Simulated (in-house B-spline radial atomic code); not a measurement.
# Og¹³⁺: excited configurations

Aim: the energies of several excited configurations of Og¹³⁺ above a reference configuration, each from its own self-consistent run.

Program: in-house B-spline radial atomic code version 1. Level of theory: Dirac-Hartree-Fock, average of configuration, Fermi nucleus, basis-set limit. These are calculated values, not measurements, unless marked.

## (1) The system

* element: oganesson (Z = 118)
* charge: +13
* electrons: 105
* configuration: [Rn] 5f14 6d5
* Hamiltonian: Dirac-Coulomb
* nucleus: Fermi, rms radius 6.135 fm

The outer shells:

[Rn] 5f14 6d5
```
[Rn] core
5f [↑↓][↑↓][↑↓][↑↓][↑↓][↑↓][↑↓]
6d [↑ ][↑ ][↑ ][↑ ][↑ ]
```

The boxes draw the filling by Hund's rule, which heavy ions in jj coupling don't follow; these runs average over all states of the configuration.

The configuration is taken from the isoelectronic series, and need not be the lowest at this charge.

The run's settings:

```ini
Z = 118
electrons = 105.0
configuration = [Rn] 5f14 6d5
hamiltonian = dirac
method = hf
spin_polarised = False
nucleus = fermi
rms_radius = 6.1351936736526005
mass_number = 295
atomic_mass = 295.216178
speed_of_light = 137.035999084
```

This reference run was done before. Its total energy is -54760.233747 hartree, and its levels are (the highest eight at most):

| orbital | occupation | energy (eV) | <r> (bohr) |
| --- | --- | --- | --- |
| 5d5/2 | 6 | -612.65 | 0.5454 |
| 6s1/2 | 2 | -441.31 | 0.8003 |
| 6p1/2 | 2 | -387.43 | 0.8322 |
| 5f5/2 | 6 | -379.00 | 0.5993 |
| 5f7/2 | 8 | -368.85 | 0.6124 |
| 6p3/2 | 4 | -303.09 | 1.005 |
| 6d3/2 | 2 | -233.56 | 1.126 |
| 6d5/2 | 3 | -224.73 | 1.174 |

## (2) Configuration [Xe] 4f14 5d9 5f14 6s2 6p6 6d5 10d1

Changes to the settings of step 1:

```diff
@@ -2,3 +2,3 @@
 electrons = 105.0
-configuration = [Rn] 5f14 6d5
+configuration = [Xe] 4f14 5d9 5f14 6s2 6p6 6d5 10d1
 hamiltonian = dirac
```

Main fields of the result record, rounded:

```text
{
  "status": "converged",
  "scf [iteration, energy, orbital gradient]": [
    [1, -54658.5974742, 5.16],
    [2, -54725.083922, 1.19],
    [3, -54737.825423, 0.341],
    [4, -54738.8355629, 0.114],
    [5, -54738.9376451, 0.035],
    [6, -54738.949496, 0.0129],
    [7, -54738.9510637, 0.000412],
    [8, -54738.951065, 5.62e-05],
    [9, -54738.951065, 8.31e-07]
  ],
  "energy [hartree]": {"total": -54738.951065, "kinetic": 83564.7723773, "nuclear": -155706.424032, "coulomb": 18139.8628398, "exact_exchange": -737.162250573},
  "breit [hartree]": {"gaunt": 109.7945, "retardation": -10.84743, "frequency_dependence": -3.195076},
  "qed [hartree]": {"uehling": -46.84056, "wichmann_kroll": 3.025378},
  "recoil [hartree]": 0.04427573,
  "orbitals [hartree, bohr; first row names the columns]": [
    ["name", "occ", "eps", "<r>"],
    ["1s1/2", 2.0, -8194.3392, 0.0088238],
    ["2s1/2", 2.0, -1727.8418, 0.03612],
    ["2p1/2", 2.0, -1690.7846, 0.027433],
    ["2p3/2", 4.0, -1147.595, 0.041966],
    ["3s1/2", 2.0, -480.12562, 0.096751],
    ["3p1/2", 2.0, -460.67583, 0.088786],
    ["3p3/2", 4.0, -327.25497, 0.11462],
    ["3d3/2", 4.0, -295.58838, 0.097511],
    ["3d5/2", 6.0, -274.60639, 0.10429],
    ["4s1/2", 2.0, -149.80081, 0.20792],
    ["4p1/2", 2.0, -139.84627, 0.20276],
    ["4p3/2", 4.0, -100.82621, 0.24837],
    ["4d3/2", 4.0, -85.060737, 0.23958],
    ["4d5/2", 6.0, -79.139895, 0.25132],
    ["5s1/2", 2.0, -48.500006, 0.40889],
    ["5p1/2", 2.0, -43.771191, 0.41286],
    ["5p3/2", 4.0, -32.151168, 0.49729],
    ["4f5/2", 6.0, -58.607122, 0.22986],
    ["4f7/2", 8.0, -56.855705, 0.23525],
    ["5d3/2", 3.6, -25.174087, 0.51868],
    ["5d5/2", 5.4, -23.561584, 0.54182],
    ["5f5/2", 6.0, -14.905496, 0.59302],
    ["5f7/2", 8.0, -14.52381, 0.60552],
    ["6s1/2", 2.0, -17.067772, 0.79291],
    ["6p1/2", 2.0, -15.062727, 0.82317],
    ["6p3/2", 4.0, -11.85917, 0.98907],
    ["6d3/2", 2.0, -9.2371394, 1.1015],
    ["6d5/2", 3.0, -8.889352, 1.1477],
    ["10d3/2", 0.4, -1.7007339, 6.011],
    ["10d5/2", 0.6, -1.6747529, 6.1069]
  ],
  "sum_r [bohr^k]": {"-1": 1321.119, "1": 45.43123, "2": 68.16211},
  "energy_minus_base [hartree]": 21.2826824
}
```

Run time: 2.1 s. Hardware: 1 thread, shared host.

energy_minus_base is the energy less that of the reference run.

Radial density 4πr²n(r) and radial functions P(r) = rR(r):

| r (bohr) | 4πr²n | 5d5/2 | 6d5/2 | 10d5/2 |
| --- | --- | --- | --- | --- |
| 0.00161 | 153.1 | 0.0002 | 0.0001 | 0.0000 |
| 0.00265 | 203.2 | 0.0009 | 0.0004 | 0.0001 |
| 0.00437 | 230.8 | 0.0035 | 0.0017 | 0.0004 |
| 0.00720 | 214.9 | 0.0133 | 0.0065 | 0.0017 |
| 0.0119 | 186.1 | 0.0472 | 0.0229 | 0.0059 |
| 0.0196 | 217.0 | 0.1472 | 0.0713 | 0.0184 |
| 0.0322 | 236.1 | 0.3748 | 0.1811 | 0.0466 |
| 0.0531 | 204.0 | 0.6718 | 0.3222 | 0.0827 |
| 0.0876 | 246.7 | 0.5110 | 0.2353 | 0.0593 |
| 0.144 | 177.1 | -0.5531 | -0.2813 | -0.0739 |
| 0.238 | 169.5 | -0.7409 | -0.2978 | -0.0696 |
| 0.392 | 84.26 | 1.1460 | 0.5963 | 0.1539 |
| 0.646 | 56.02 | 1.3487 | -0.0442 | -0.0723 |
| 1.07 | 18.99 | 0.2609 | -1.1437 | -0.1164 |
| 1.76 | 1.471 | 0.0079 | -0.4855 | 0.2570 |
| 2.90 | 0.08540 | 0.0000 | -0.0248 | -0.2986 |
| 4.77 | 0.05608 | 0.0000 | 0.0000 | 0.2545 |
| 7.87 | 0.1871 | 0.0000 | -0.0002 | -0.4413 |
| 13.0 | 1.959e-05 | 0.0000 | 0.0000 | -0.0047 |
| 21.4 | 4.319e-09 | 0.0000 | 0.0000 | -0.0001 |

Clear maxima of the radial density (full grid of the record): 0.0044, 0.025, 0.088, 0.18, 6.1 bohr.

X-ray form factor of the spherical density:

| sinθ/λ (1/Å) | f (electrons) |
| --- | --- |
| 0 | 105.000 |
| 0.1 | 102.023 |
| 0.2 | 96.712 |
| 0.3 | 89.248 |
| 0.4 | 81.052 |
| 0.6 | 66.392 |
| 0.8 | 55.579 |
| 1 | 47.677 |
| 1.4 | 37.001 |
| 1.8 | 30.016 |
| 2.5 | 21.268 |
| 4 | 12.808 |
| 6 | 8.381 |

## (3) Configuration [Xe] 4f14 5d10 5f14 6s2 6p5 6d5 10d1

Changes to the settings of step 2:

```diff
@@ -2,3 +2,3 @@
 electrons = 105.0
-configuration = [Xe] 4f14 5d9 5f14 6s2 6p6 6d5 10d1
+configuration = [Xe] 4f14 5d10 5f14 6s2 6p5 6d5 10d1
 hamiltonian = dirac
```

Result record:

```text
{
  "status": "converged",
  "scf [iteration, energy, orbital gradient]": [
    [1, -54674.1086779, 5.17],
    [2, -54736.7147049, 1.18],
    [3, -54748.7544953, 0.324],
    [4, -54749.6790635, 0.107],
    [5, -54749.7719045, 0.0353],
    [6, -54749.7825377, 0.0117],
    [7, -54749.7839757, 0.000326],
    [8, -54749.7839766, 5.61e-05],
    [9, -54749.7839766, 7.27e-07]
  ],
  "energy [hartree]": {"total": -54749.7839766, "kinetic": 83569.5883183, "nuclear": -155761.183832, "coulomb": 18180.7546447, "exact_exchange": -738.94310734},
  "breit [hartree]": {"gaunt": 109.7956, "retardation": -10.84851, "frequency_dependence": -3.193217},
  "qed [hartree]": {"uehling": -46.83586, "wichmann_kroll": 3.025033},
  "recoil [hartree]": 0.04426988,
  "orbitals [hartree, bohr; first row names the columns]": [
    ["name", "occ", "eps", "<r>"],
    ["1s1/2", 2.0, -8193.8341, 0.0088238],
    ["2s1/2", 2.0, -1727.2965, 0.03612],
    ["2p1/2", 2.0, -1690.2422, 0.027433],
    ["2p3/2", 4.0, -1147.0502, 0.041967],
    ["3s1/2", 2.0, -479.61495, 0.096755],
    ["3p1/2", 2.0, -460.15939, 0.08879],
    ["3p3/2", 4.0, -326.75243, 0.11463],
    ["3d3/2", 4.0, -295.0808, 0.097514],
    ["3d5/2", 6.0, -274.10237, 0.10429],
    ["4s1/2", 2.0, -149.33532, 0.20794],
    ["4p1/2", 2.0, -139.38088, 0.20279],
    ["4p3/2", 4.0, -100.37071, 0.24844],
    ["4d3/2", 4.0, -84.61453, 0.23941],
    ["4d5/2", 6.0, -78.69698, 0.25113],
    ["5s1/2", 2.0, -48.13664, 0.40961],
    ["5p1/2", 2.0, -43.428536, 0.41402],
    ["5p3/2", 4.0, -31.874218, 0.4993],
    ["4f5/2", 6.0, -58.150508, 0.22997],
    ["4f7/2", 8.0, -56.4005, 0.23537],
    ["5d3/2", 4.0, -24.857478, 0.52082],
    ["5d5/2", 6.0, -23.259292, 0.54447],
    ["5f5/2", 6.0, -14.659643, 0.597],
    ["5f7/2", 8.0, -14.287123, 0.60988],
    ["6s1/2", 2.0, -16.833426, 0.79591],
    ["6p1/2", 1.6667, -14.891969, 0.82727],
    ["6p3/2", 3.3333, -11.751746, 0.99458],
    ["6d3/2", 2.0, -9.1386909, 1.111],
    ["6d5/2", 3.0, -8.7941983, 1.1571],
    ["10d3/2", 0.4, -1.6964295, 6.026],
    ["10d5/2", 0.6, -1.6706078, 6.1218]
  ],
  "sum_r [bohr^k]": {"-1": 1321.583, "1": 45.21866, "2": 68.02301},
  "energy_minus_base [hartree]": 10.4497708
}
```

It took 2.1 s on 1 thread, shared host.

## (4) Configuration [Xe] 4f14 5d9 5f14 6s2 6p6 6d5 8d1

Changes to the settings of step 3:

```diff
@@ -2,3 +2,3 @@
 electrons = 105.0
-configuration = [Xe] 4f14 5d10 5f14 6s2 6p5 6d5 10d1
+configuration = [Xe] 4f14 5d9 5f14 6s2 6p6 6d5 8d1
 hamiltonian = dirac
```

Result record:

```text
{
  "status": "converged",
  "scf [iteration, energy, orbital gradient]": [
    [1, -54660.2265579, 5.16],
    [2, -54726.2875903, 1.21],
    [3, -54739.2688298, 0.339],
    [4, -54740.2850795, 0.113],
    [5, -54740.3850499, 0.0348],
    [6, -54740.3970471, 0.0131],
    [7, -54740.3986583, 0.00044],
    [8, -54740.3986596, 5.73e-05],
    [9, -54740.3986596, 9.87e-07]
  ],
  "energy [hartree]": {"total": -54740.3986596, "kinetic": 83566.1912547, "nuclear": -155726.121574, "coulomb": 18156.7291927, "exact_exchange": -737.197533163},
  "breit [hartree]": {"gaunt": 109.7952, "retardation": -10.84757, "frequency_dependence": -3.195065},
  "qed [hartree]": {"uehling": -46.84048, "wichmann_kroll": 3.025373},
  "recoil [hartree]": 0.04427772,
  "orbitals [hartree, bohr; first row names the columns]": [
    ["name", "occ", "eps", "<r>"],
    ["1s1/2", 2.0, -8194.1718, 0.0088238],
    ["2s1/2", 2.0, -1727.6744, 0.03612],
    ["2p1/2", 2.0, -1690.617, 0.027433],
    ["2p3/2", 4.0, -1147.4277, 0.041966],
    ["3s1/2", 2.0, -479.95982, 0.096751],
    ["3p1/2", 2.0, -460.50987, 0.088786],
    ["3p3/2", 4.0, -327.08951, 0.11462],
    ["3d3/2", 4.0, -295.42263, 0.097511],
    ["3d5/2", 6.0, -274.44078, 0.10429],
    ["4s1/2", 2.0, -149.6367, 0.20792],
    ["4p1/2", 2.0, -139.68217, 0.20276],
    ["4p3/2", 4.0, -100.66255, 0.24837],
    ["4d3/2", 4.0, -84.897129, 0.23958],
    ["4d5/2", 6.0, -78.976414, 0.25133],
    ["5s1/2", 2.0, -48.338428, 0.4089],
    ["5p1/2", 2.0, -43.609767, 0.41287],
    ["5p3/2", 4.0, -31.990575, 0.49731],
    ["4f5/2", 6.0, -58.443277, 0.22986],
    ["4f7/2", 8.0, -56.691916, 0.23526],
    ["5d3/2", 3.6, -25.013914, 0.51871],
    ["5d5/2", 5.4, -23.401689, 0.54186],
    ["5f5/2", 6.0, -14.746097, 0.59314],
    ["5f7/2", 8.0, -14.364562, 0.60566],
    ["6s1/2", 2.0, -16.911887, 0.79309],
    ["6p1/2", 2.0, -14.907737, 0.82337],
    ["6p3/2", 4.0, -11.707042, 0.9895],
    ["6d3/2", 2.0, -9.0872821, 1.1022],
    ["6d5/2", 3.0, -8.7403945, 1.1485],
    ["8d3/2", 0.4, -3.1729661, 3.1672],
    ["8d5/2", 0.6, -3.1063263, 3.2387]
  ],
  "sum_r [bohr^k]": {"-1": 1321.286, "1": 42.58164, "2": 38.60892},
  "energy_minus_base [hartree]": 19.8350877
}
```

It took 2 s on 1 thread, shared host.

## (5) [Xe] 4f14 5d9 5f14 6s2 6p6 6d5 8g1

Changes to the settings of step 4:

```diff
@@ -2,3 +2,3 @@
 electrons = 105.0
-configuration = [Xe] 4f14 5d9 5f14 6s2 6p6 6d5 8d1
+configuration = [Xe] 4f14 5d9 5f14 6s2 6p6 6d5 8g1
 hamiltonian = dirac
```

Result record:

```text
{
  "status": "converged",
  "scf [iteration, energy, orbital gradient]": [
    [1, -54658.6385884, 5.16],
    [2, -54724.9099487, 1.21],
    [3, -54738.0149487, 0.339],
    [4, -54739.0354047, 0.113],
    [5, -54739.1362691, 0.0346],
    [6, -54739.1480982, 0.013],
    [7, -54739.1496966, 0.000426],
    [8, -54739.1496979, 5.91e-05],
    [9, -54739.1496979, 1.04e-06]
  ],
  "energy [hartree]": {"total": -54739.1496979, "kinetic": 83564.8764762, "nuclear": -155713.400137, "coulomb": 18146.5444107, "exact_exchange": -737.170448319},
  "breit [hartree]": {"gaunt": 109.793, "retardation": -10.8472, "frequency_dependence": -3.195049},
  "qed [hartree]": {"uehling": -46.84054, "wichmann_kroll": 3.025377},
  "recoil [hartree]": 0.04427605,
  "orbitals [hartree, bohr; first row names the columns]": [
    ["name", "occ", "eps", "<r>"],
    ["1s1/2", 2.0, -8194.28, 0.0088238],
    ["2s1/2", 2.0, -1727.7816, 0.03612],
    ["2p1/2", 2.0, -1690.7246, 0.027433],
    ["2p3/2", 4.0, -1147.5344, 0.041966],
    ["3s1/2", 2.0, -480.06218, 0.096751],
    ["3p1/2", 2.0, -460.61278, 0.088785],
    ["3p3/2", 4.0, -327.19067, 0.11462],
    ["3d3/2", 4.0, -295.52488, 0.09751],
    ["3d5/2", 6.0, -274.54255, 0.10429],
    ["4s1/2", 2.0, -149.73323, 0.20792],
    ["4p1/2", 2.0, -139.77885, 0.20276],
    ["4p3/2", 4.0, -100.75816, 0.24837],
    ["4d3/2", 4.0, -84.992915, 0.23958],
    ["4d5/2", 6.0, -79.071941, 0.25132],
    ["5s1/2", 2.0, -48.432243, 0.40891],
    ["5p1/2", 2.0, -43.703585, 0.41288],
    ["5p3/2", 4.0, -32.085295, 0.49733],
    ["4f5/2", 6.0, -58.539802, 0.22985],
    ["4f7/2", 8.0, -56.788296, 0.23525],
    ["5d3/2", 3.6, -25.108789, 0.51874],
    ["5d5/2", 5.4, -23.496734, 0.54189],
    ["5f5/2", 6.0, -14.842049, 0.59315],
    ["5f7/2", 8.0, -14.460577, 0.60566],
    ["6s1/2", 2.0, -17.006776, 0.79308],
    ["6p1/2", 2.0, -15.00219, 0.82339],
    ["6p3/2", 4.0, -11.80114, 0.98947],
    ["6d3/2", 2.0, -9.1808647, 1.1023],
    ["6d5/2", 3.0, -8.8336945, 1.1485],
    ["8g7/2", 0.44444, -1.8855701, 4.8267],
    ["8g9/2", 0.55556, -1.8827773, 4.8346]
  ],
  "sum_r [bohr^k]": {"-1": 1321.178, "1": 44.20288, "2": 53.73816},
  "energy_minus_base [hartree]": 21.0840495
}
```

Run time: 2.3 s. Hardware: 1 thread, shared host.

## (6) [Xe] 4f14 5d10 5f14 6s2 6p5 6d5 8g1

Changes to the settings of step 5:

```diff
@@ -2,3 +2,3 @@
 electrons = 105.0
-configuration = [Xe] 4f14 5d9 5f14 6s2 6p6 6d5 8g1
+configuration = [Xe] 4f14 5d10 5f14 6s2 6p5 6d5 8g1
 hamiltonian = dirac
```

Result record:

```text
{
  "status": "converged",
  "scf [iteration, energy, orbital gradient]": [
    [1, -54674.1485896, 5.17],
    [2, -54736.5447546, 1.18],
    [3, -54748.9389489, 0.323],
    [4, -54749.8723347, 0.107],
    [5, -54749.9641278, 0.0347],
    [6, -54749.9747054, 0.0117],
    [7, -54749.9761655, 0.000347],
    [8, -54749.9761662, 5.63e-05],
    [9, -54749.9761662, 8.99e-07]
  ],
  "energy [hartree]": {"total": -54749.9761662, "kinetic": 83569.6868824, "nuclear": -155768.152486, "coulomb": 18187.4427573, "exact_exchange": -738.953320317},
  "breit [hartree]": {"gaunt": 109.7941, "retardation": -10.84828, "frequency_dependence": -3.193191},
  "qed [hartree]": {"uehling": -46.83585, "wichmann_kroll": 3.025032},
  "recoil [hartree]": 0.04427015,
  "orbitals [hartree, bohr; first row names the columns]": [
    ["name", "occ", "eps", "<r>"],
    ["1s1/2", 2.0, -8193.7749, 0.0088238],
    ["2s1/2", 2.0, -1727.2364, 0.03612],
    ["2p1/2", 2.0, -1690.1824, 0.027433],
    ["2p3/2", 4.0, -1146.9897, 0.041967],
    ["3s1/2", 2.0, -479.55156, 0.096754],
    ["3p1/2", 2.0, -460.0964, 0.08879],
    ["3p3/2", 4.0, -326.68817, 0.11463],
    ["3d3/2", 4.0, -295.01734, 0.097513],
    ["3d5/2", 6.0, -274.03857, 0.10429],
    ["4s1/2", 2.0, -149.26768, 0.20794],
    ["4p1/2", 2.0, -139.31341, 0.20278],
    ["4p3/2", 4.0, -100.30256, 0.24844],
    ["4d3/2", 4.0, -84.546615, 0.2394],
    ["4d5/2", 6.0, -78.628921, 0.25113],
    ["5s1/2", 2.0, -48.068681, 0.40963],
    ["5p1/2", 2.0, -43.36074, 0.41404],
    ["5p3/2", 4.0, -31.808194, 0.49934],
    ["4f5/2", 6.0, -58.083111, 0.22997],
    ["4f7/2", 8.0, -56.333008, 0.23537],
    ["5d3/2", 4.0, -24.792075, 0.52088],
    ["5d5/2", 6.0, -23.194359, 0.54455],
    ["5f5/2", 6.0, -14.596227, 0.59714],
    ["5f7/2", 8.0, -14.223935, 0.61003],
    ["6s1/2", 2.0, -16.772641, 0.79609],
    ["6p1/2", 1.6667, -14.831654, 0.82751],
    ["6p3/2", 3.3333, -11.694105, 0.99502],
    ["6d3/2", 2.0, -9.0829022, 1.1118],
    ["6d5/2", 3.0, -8.7390498, 1.158],
    ["8g7/2", 0.44444, -1.8750155, 4.8534],
    ["8g9/2", 0.55556, -1.8720737, 4.8619]
  ],
  "sum_r [bohr^k]": {"-1": 1321.642, "1": 44.0027, "2": 53.7139},
  "energy_minus_base [hartree]": 10.2575811
}
```

Run time: 2.3 s. Hardware: 1 thread, shared host.

## (7) The excitation energies

| net move | configuration | energy above the reference (eV) | largest <r> (bohr) |
| --- | --- | --- | --- |
| 6p → 8g | [Xe] 4f14 5d10 5f14 6s2 6p5 6d5 8g1 | 279.12 | 4.86 |
| 6p → 10d | [Xe] 4f14 5d10 5f14 6s2 6p5 6d5 10d1 | 284.35 | 6.12 |
| 5d → 8d | [Xe] 4f14 5d9 5f14 6s2 6p6 6d5 8d1 | 539.74 | 3.24 |
| 5d → 8g | [Xe] 4f14 5d9 5f14 6s2 6p6 6d5 8g1 | 573.73 | 4.83 |
| 5d → 10d | [Xe] 4f14 5d9 5f14 6s2 6p6 6d5 10d1 | 579.13 | 6.11 |

Quantum defects of the promoted electron, δ = n − ζ/√(−2ε) with ζ = 14 and ε its orbital energy in hartree:

| promotion | δ |
| --- | --- |
| 6p → 8g | 0.767 |
| 6p → 10d | 2.365 |
| 5d → 8d | 2.407 |
| 5d → 8g | 0.788 |
| 5d → 10d | 2.374 |

**Reading.** The energies run from 279.12 eV (6p → 8g) to 579.13 eV (5d → 10d). Koopmans' estimate of the ionisation threshold is 224.73 eV; 5 configurations exceed it by over 2 % and could autoionise. Two partly filled shells share a symmetry and can mix in the average, which may lower the energy, for: 6p → 10d; 5d → 8d; 5d → 8g; 5d → 10d. These are averages over configurations, without correlation, not spectroscopic levels.
